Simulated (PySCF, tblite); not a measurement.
# C₆H₉GeNSi: geometry, infrared bands and NMR shifts

What infrared bands and NMR shifts should C₆H₉GeNSi (`N#C[C]1=C(C[SiH3])C=[CH][GeH2]1`) show?

Computed with tblite 0.8.0 and PySCF 2.14.0, with density-fitted response routines of our own, on a single molecule in the gas phase. Atoms count from 0, in the outputs and in this text.

## 1. Starting geometry

18 atoms, charge 0, multiplicity 1; geometry from: force field or distance geometry start.

Bonds of the start (Å): N0–C1 1.16, C1–C2 1.44, C2–C3 1.33, C3–C4 1.50, C4–Si5 1.86, C3–C6 1.48, C6–C7 1.33, C7–Ge8 1.89, Ge8–C2 1.90, C4–H9 1.11, C4–H10 1.11, Si5–H11 1.47, Si5–H12 1.48, Si5–H13 1.48, C6–H14 1.07, C7–H15 1.09, Ge8–H16 1.55, Ge8–H17 1.55.

## 2. Optimising the geometry with GFN2-xTB

Job settings and geometry (Å):

```
{"job": {"kind": "relax", "xc": "GFN2-xTB", "basis": "xTB"}, "charge": 0, "multiplicity": 1}
N      0.337500     3.162500     1.074400
C     -0.136700     2.160800     0.736500
C     -0.695200     0.896400     0.340300
C     -0.122300     0.027800    -0.494400
C      1.241200     0.204400    -1.083300
Si     2.555400    -0.424700     0.076600
C     -0.902400    -1.208500    -0.716300
C     -2.066700    -1.265000    -0.081600
Ge    -2.392100     0.288700     0.951100
H      1.309300    -0.362000    -2.038200
H      1.430100     1.274400    -1.319400
H      2.323200    -1.852600     0.355900
H      2.495300     0.336000     1.347600
H      3.888100    -0.251700    -0.539700
H     -0.554300    -2.009500    -1.340500
H     -2.751600    -2.109800    -0.147100
H     -2.399700     0.003000     2.475000
H     -3.567800     1.136100     0.391500
```

Launch:

```
OMP_NUM_THREADS=1 python probes_run.py task.json out
```

The driver reads the jobs from task.json and runs them one after another.

Log:

```text
step      E/eV     max force
  0    -650.38642    2.997
  1    -650.56623    1.081
  2    -650.59047    2.088
  3    -650.60846    0.932
  4    -650.63115    0.342
  5    -650.64936    0.266
  6    -650.66680    0.409
  7    -650.67552    0.302
  8    -650.68211    0.178
  9    -650.68648    0.246
 10    -650.69147    0.276
 11    -650.69543    0.238
 12    -650.69781    0.134
 13    -650.69910    0.102
 14    -650.69998    0.089
 15    -650.70089    0.082
 16    -650.70170    0.068
 17    -650.70219    0.049
 18    -650.70246    0.044
 19    -650.70271    0.034
 20    -650.70305    0.057
 21    -650.70340    0.064
 22    -650.70373    0.047
 23    -650.70401    0.052
 24    -650.70427    0.044
 25    -650.70449    0.038
 26    -650.70466    0.030
 27    -650.70480    0.037
 28    -650.70492    0.038
 29    -650.70504    0.030
 30    -650.70514    0.026
 31    -650.70520    0.020
 32    -650.70526    0.023
 33    -650.70533    0.027
 34    -650.70542    0.027
 35    -650.70551    0.025
 36    -650.70562    0.030
 37    -650.70574    0.031
 38    -650.70586    0.022
 39    -650.70594    0.020
 40    -650.70600    0.018
 41    -650.70606    0.020
 42    -650.70613    0.024
 43    -650.70620    0.021
 44    -650.70626    0.019
 45    -650.70632    0.019
 46    -650.70639    0.024
 47    -650.70646    0.022
 48    -650.70654    0.027
 49    -650.70661    0.030
 50    -650.70669    0.026
 51    -650.70676    0.029
 52    -650.70685    0.021
 53    -650.70693    0.032
 54    -650.70701    0.039
 55    -650.70713    0.039
 56    -650.70728    0.044
 57    -650.70743    0.029
 58    -650.70756    0.027
 59    -650.70769    0.027
 60    -650.70784    0.042
 61    -650.70801    0.043
 62    -650.70814    0.026
 63    -650.70820    0.020
 64    -650.70824    0.018
 65    -650.70828    0.015
 66    -650.70832    0.020
 67    -650.70836    0.023
 68    -650.70839    0.017
 69    -650.70841    0.014
 70    -650.70843    0.010
 71    -650.70845    0.011
 72    -650.70846    0.011
 73    -650.70848    0.007
```

Along the way: (not every step is listed)

| step | energy from step 0 (eV) | largest force (eV/Å) |
| --- | --- | --- |
| 0 | 0.0000 | 2.9969 |
| 1 | -0.1798 | 1.0806 |
| 2 | -0.2040 | 2.0877 |
| 3 | -0.2220 | 0.9317 |
| 4 | -0.2447 | 0.3421 |
| 5 | -0.2629 | 0.2662 |
| 6 | -0.2804 | 0.4088 |
| 7 | -0.2891 | 0.3024 |
| 8 | -0.2957 | 0.1778 |
| 14 | -0.3136 | 0.0891 |
| 20 | -0.3166 | 0.0572 |
| 26 | -0.3182 | 0.0305 |
| 32 | -0.3188 | 0.0227 |
| 38 | -0.3194 | 0.0225 |
| 44 | -0.3198 | 0.0194 |
| 50 | -0.3203 | 0.0260 |
| 56 | -0.3209 | 0.0444 |
| 62 | -0.3217 | 0.0262 |
| 68 | -0.3220 | 0.0172 |
| 69 | -0.3220 | 0.0141 |
| 70 | -0.3220 | 0.0099 |
| 71 | -0.3220 | 0.0109 |
| 72 | -0.3220 | 0.0115 |
| 73 | -0.3221 | 0.0073 |

Distances of close pairs at the start and the end, largest changes first:

| bond | before (Å) | after (Å) | change (Å) |
| --- | --- | --- | --- |
| C7–Ge8 | 1.894 | 1.953 | +0.060 |
| C4–Si5 | 1.862 | 1.921 | +0.058 |
| C2–Ge8 | 1.903 | 1.961 | +0.058 |
| Ge8–H17 | 1.554 | 1.501 | -0.053 |
| Ge8–H16 | 1.550 | 1.501 | -0.050 |
| C1–C2 | 1.438 | 1.390 | -0.048 |
| C2–C3 | 1.334 | 1.360 | +0.026 |
| Si5–H12 | 1.482 | 1.460 | -0.023 |

The final coordinates are the input of the step that follows.

## 3. Vibrational analysis with GFN2-xTB

Job settings and geometry (Å):

```
{"job": {"kind": "ir", "xc": "GFN2-xTB", "basis": "xTB"}, "charge": 0, "multiplicity": 1}
N      0.304266     3.250175     0.919840
C     -0.145326     2.224204     0.653669
C     -0.707834     0.991451     0.344814
C     -0.110511     0.074936    -0.463538
C      1.226423     0.238987    -1.067599
Si     2.562312    -0.511479     0.090476
C     -0.846078    -1.168286    -0.676410
C     -2.036099    -1.316099    -0.083914
Ge    -2.427225     0.282980     0.967567
H      1.270469    -0.257787    -2.037511
H      1.455495     1.295359    -1.209790
H      2.228507    -1.918804     0.327950
H      2.550194     0.231037     1.347381
H      3.847464    -0.407840    -0.598655
H     -0.397799    -1.919737    -1.313079
H     -2.633920    -2.203364    -0.204338
H     -2.512989     0.056761     2.448823
H     -3.636108     1.063823     0.542656
```

Log:

```text
mode    cm-1     km/mol
  1      43.9      1.67
  2      67.3      0.84
  3     106.2      1.75
  4     116.6      1.88
  5     121.4      4.61
  6     192.4      0.70
  7     261.3      1.39
  8     292.9      3.28
  9     336.0     11.18
 10     409.0     16.79
 11     431.5      3.31
 12     480.5     10.16
 13     489.7     11.07
 14     512.3     24.24
 15     524.5     62.55
 16     554.3    100.74
 17     578.3     10.06
 18     588.3     27.61
 19     612.5     16.48
 20     704.6     12.52
 21     730.2     19.80
 22     760.0    118.24
 23     770.0      5.28
 24     783.0    199.94
 25     783.3    490.24
 26     803.9    124.52
 27     821.9    187.50
 28     910.4      2.72
 29     916.1      9.91
 30    1063.9      8.61
 31    1096.8     10.61
 32    1175.1    100.94
 33    1201.6     58.44
 34    1224.7     39.97
 35    1310.9     35.10
 36    1456.4      8.39
 37    1532.0     52.78
 38    1596.4     42.81
 39    1966.3    266.26
 40    2023.7    441.23
 41    2254.8    246.05
 42    2285.0    281.05
 43    2306.4    224.48
 44    2329.6    330.55
 45    2977.9     26.14
 46    2991.8     17.52
 47    3048.9     43.24
 48    3093.9     32.99
```

Which atoms move in the most intense modes:

| cm⁻¹ | km/mol | atoms |
| --- | --- | --- |
| 783 | 199.9 | H11 41 %, H12 38 % |
| 783 | 490.2 | H11 38 %, H13 32 %, H12 12 % |
| 1966 | 266.3 | H16 51 %, H17 48 % |
| 2024 | 441.2 | H17 51 %, H16 48 % |
| 2255 | 246.1 | H11 97 % |
| 2285 | 281.1 | H13 95 % |
| 2306 | 224.5 | H12 94 % |
| 2330 | 330.6 | C1 60 %, N0 38 % |

## 4. Nuclear shieldings: PBE0/pcSseg-1

The job, as its differences from that of step 3:

```diff
@@ -1,2 +1,2 @@
-{"job": {"kind": "ir", "xc": "GFN2-xTB", "basis": "xTB"}, "charge": 0, "multiplicity": 1}
+{"job": {"kind": "nmr", "xc": "PBE0", "basis": "pcSseg-1"}, "charge": 0, "multiplicity": 1}
 N      0.304266     3.250175     0.919840
```

Level: GIAO PBE0/pcSseg-1 NMR shielding, non-relativistic, gas phase.

Log:

```text
coarse grid: 72280 points
cycle   1  E = -2654.1484370695  dE =  5.667e-01  |g| = 9.668e-01  |ddm| = 4.352e+00
cycle   2  E = -2654.0245908451  dE =  1.238e-01  |g| = 1.197e+00  |ddm| = 1.672e+00
cycle   3  E = -2654.2140229569  dE = -1.894e-01  |g| = 4.023e-01  |ddm| = 1.285e+00
cycle   4  E = -2654.2477473746  dE = -3.372e-02  |g| = 8.781e-02  |ddm| = 3.684e-01
cycle   5  E = -2654.2491360055  dE = -1.389e-03  |g| = 1.287e-02  |ddm| = 8.844e-02
cycle   6  E = -2654.2491653475  dE = -2.934e-05  |g| = 6.782e-03  |ddm| = 1.706e-02
cycle   7  E = -2654.2491767178  dE = -1.137e-05  |g| = 1.938e-03  |ddm| = 7.919e-03
cycle   8  E = -2654.2491777436  dE = -1.026e-06  |g| = 4.124e-04  |ddm| = 2.337e-03
final grid: 151552 points
cycle   9  E = -2654.2491699324  dE = -1.165e-08  |g| = 6.534e-04  |ddm| = 2.729e-03
cycle  10  E = -2654.2491696793  dE =  2.530e-07  |g| = 1.254e-03  |ddm| = 1.567e-03
cycle  11  E = -2654.2491700192  dE = -3.398e-07  |g| = 2.112e-04  |ddm| = 1.090e-03
cycle  12  E = -2654.2491700297  dE = -1.051e-08  |g| = 2.183e-05  |ddm| = 2.208e-04
cycle  13  E = -2654.2491700297  dE = -8.595e-11  |g| = 1.032e-05  |ddm| = 2.953e-05
converged SCF energy = -2654.2491700297

GIAO shielding tensors (ppm)
atom      isotropic    diamagn.    paramagn.     s11        s22        s33       span
  0 N      -63.966     343.169    -407.135   -205.990   -170.985    185.076    391.066
  1 C       63.954     259.589    -195.635    -55.034    -47.624    294.519    349.553
  2 C       83.368     261.736    -178.368      0.571     90.978    158.556    157.986
  3 C        6.122     259.727    -253.605   -123.536      3.756    138.147    261.683
  4 C      163.880     251.588     -87.708    143.709    159.806    188.127     44.418
  5 Si     417.942     879.779    -461.837    386.571    409.888    457.367     70.796
  6 C       30.161     252.387    -222.226    -80.933     44.606    126.809    207.742
  7 C       42.692     260.538    -217.846    -63.389     26.186    165.278    228.666
  8 Ge    1449.340    2753.560   -1304.220   1310.306   1442.264   1595.448    285.142
  9 H       29.616      30.848      -1.232     25.474     27.770     35.605     10.131
 10 H       28.632      31.672      -3.040     24.276     28.825     32.794      8.518
 11 H       27.876      29.493      -1.617     24.192     27.058     32.379      8.187
 12 H       27.733      29.769      -2.036     23.768     27.424     32.006      8.238
 13 H       27.623      28.554      -0.931     24.427     24.843     33.601      9.175
 14 H       24.543      32.590      -8.046     22.339     23.048     28.244      5.905
 15 H       24.960      30.660      -5.699     23.816     24.615     26.450      2.633
 16 H       26.869      28.114      -1.245     20.500     21.559     38.549     18.049
 17 H       26.835      27.815      -0.980     20.303     21.444     38.759     18.456
```

Wall time 2.1 min (1 thread of Arm Neoverse V1, shared host); peak memory 1 GiB.

Shifts follow as δ = σ(reference) − σ, with reference shieldings (ppm) from runs at the same level and on the same kind of geometry: 1H TMS 31.72, 13C TMS 186.9, 29Si TMS 349.2, 15N NH3 267.7, 73Ge GeMe4 1331. The references are single molecules in the gas phase, so shifts against H2O, NH3, PH3, H3PO4 or CFCl3 are not on the usual liquid scales and can be off by tens of ppm. Atoms listed in one row are averaged.

| atoms | environment | σ (ppm) | δ (ppm) |
| --- | --- | --- | --- |
| C3 | fully substituted alkene carbon | 6.1 | 180.8 |
| C6 | alkene CH | 30.2 | 156.8 |
| C7 | alkene CH | 42.7 | 144.2 |
| C1 | nitrile carbon | 64.0 | 123.0 |
| C2 | fully substituted alkene carbon | 83.4 | 103.6 |
| C4 | allylic sp3 CH2 bonded to Si | 163.9 | 23.0 |
| H14 | hydrogen on an alkene CH | 24.54 | 7.17 |
| H15 | hydrogen on an alkene CH | 24.96 | 6.76 |
| H16, H17 | hydrogen on a germanium bonded to 2 C, in a 5-membered ring | 26.85 | 4.86 |
| H11, H12, H13 | hydrogen on a silicon bonded to C | 27.74 | 3.97 |
| H9, H10 | hydrogen on an allylic sp3 CH2 bonded to Si | 29.12 | 2.59 |
| N0 | nitrile nitrogen | -64.0 | 331.7 |
| Si5 | silicon bonded to C, 3 H | 417.9 | -68.8 |
| Ge8 | germanium bonded to 2 C, 2 H, in a 5-membered ring | 1449 | -118 |

Charges from the same density, by scheme (e):

| atoms | Mulliken | IAO | Hirshfeld | ESP fit |
| --- | --- | --- | --- | --- |
| N0 | -0.26 | -0.27 | -0.24 | -0.52 |
| C1 | 0.08 | 0.13 | 0.06 | 0.53 |
| C2 | -0.47 | -0.33 | -0.10 | -0.49 |
| C3 | -0.17 | 0.07 | 0.03 | 0.23 |
| C4 | -0.37 | -0.54 | -0.15 | -0.41 |
| Si5 | 0.52 | 0.62 | 0.33 | 0.48 |
| C6 | 0.00 | -0.14 | -0.04 | -0.10 |
| C7 | -0.36 | -0.37 | -0.12 | -0.41 |
| Ge8 | 0.69 | 0.66 | 0.35 | 0.52 |

Mayer bond orders: N0–C1 2.98, C1–C2 1.12, C2–C3 1.61, C3–C4 1.08, C4–Si5 0.86, C3–C6 1.09, C6–C7 1.77, C7–Ge8 0.87, Ge8–C2 0.79.

Ring of atoms C2, C3, C6, C7, Ge8: NICS(0) -1.0, NICS(1) -2.9, NICS(1)zz 0.2 ppm (means of both faces).

The fields below are evaluated on a grid from the run's orbitals.

Frontier orbitals at PBE0/pcSseg-1, with the share of their density that lies nearest to each atom:

| orbital | energy (eV) | lies on |
| --- | --- | --- |
| HOMO | -6.97 | C2 29 %; N0 17 %; C3, C7 about 15 % each |
| LUMO | -2.30 | C3, C7 about 20 % each; C2 16 %; C6 10 % |

ELF in a plane through or near 7 of the atoms.

Ten even steps from '0' (0.00) to '9' (1.00):
```
0000000000000000000000000000
0000000000000000000000000000
0000000000037875100000000000
0000000000269998310000000000
0000000000268337420000000000
0000000000137867620000000000
0000000000016572510014410000
0000000000001589653379982000
0001673113431464582179996000
0007999548757468541229994000
0018999649868125024234430000
0006998425532696567741000000
0000121000001652842730000000
0000000000008998458982000000
0000000000009996039994000000
0000000000001430002520000000
0000000000000000000000000000
0000000000000000000000000000
0000000000000000000000000000
0000000000000000000000000000
```
The map spans 13.0 Å across and 12.0 Å up, centred on the molecule. Atoms in the plane (x, y in Å): N0 (0.0, 3.4), C1 (0.3, 2.3), C2 (0.8, 1.0), C3 (0.0, -0.1), C6 (0.7, -1.4), H14 (0.1, -2.3), H17 (3.7, 0.8).

log10 of the density (e/Å³) in the same plane.

Ten even steps from '0' (-4.0) to '9' (1.5):
```
0000000000000000000000000000
0000000000012222100000000000
0000000001234554321000000000
0000000002346776432000000000
0000000002457987543100000000
0000000012456787643222210000
0000011123346797654444322100
0001222334445677765555543100
0012344455665679776777653200
0123455566777777667876543200
0123556667777887666665432100
0023455556666777777654321000
0012233444445679777654210000
0001122233335677667654210000
0000001112234565556653100000
0000000000113333333332000000
0000000000001111111110000000
0000000000000000000000000000
0000000000000000000000000000
0000000000000000000000000000
```
The map spans 13.0 Å across and 12.0 Å up, centred on the molecule. Atoms in the plane (x, y in Å): N0 (0.0, 3.4), C1 (0.3, 2.3), C2 (0.8, 1.0), C3 (0.0, -0.1), C6 (0.7, -1.4), H14 (0.1, -2.3), H17 (3.7, 0.8).

On the surface of density 0.002 e/bohr³ the electrostatic potential runs from -1.94 V near N0 to 1.38 V near Ge8.

## 5. Summary of results

| quantity | value |
| --- | --- |
| strongest single infrared mode (GFN2-xTB) | 783 cm⁻¹, 490 km/mol |
| zero-point energy (GFN2-xTB) | 73.8 kcal/mol |
| 13C shifts against TMS (PBE0/pcSseg-1) | 180.8, 156.8, 144.2, 123.0, 103.6, 23.0 ppm |
| 1H shifts against TMS (PBE0/pcSseg-1, means over atoms taken as alike) | 7.17, 6.76, 4.86, 3.97, 2.59 ppm |
| 15N shifts against NH3 (PBE0/pcSseg-1) | 331.7 ppm |
| 29Si shifts against TMS (PBE0/pcSseg-1) | -68.8 ppm |
| 73Ge shifts against GeMe4 (PBE0/pcSseg-1) | -118 ppm |
| surface potential, least and greatest | -1.94 V and 1.38 V |

Over 73 steps the energy fell by 0.322 eV; of the close pairs, C7–Ge8 changed most, 1.894 to 1.953 Å. No mode is imaginary among the 48: a minimum at this level. GFN2-xTB is a fitted tight-binding method: band positions and strengths are rough. Its intensities can rank the bands wrongly. At PBE0/pcSseg-1: The largest span, 391 ppm, is at N0, where the paramagnetic term is -407 ppm. At PBE0/pcSseg-1, counted by nearest atom on the grid, the HOMO lies on C2 29 %; N0 17 %, the LUMO on C3, C7 about 20 % each; C2 16 %. Spin-orbit coupling is left out, which matters for shieldings and couplings at and beside the heavy atoms.
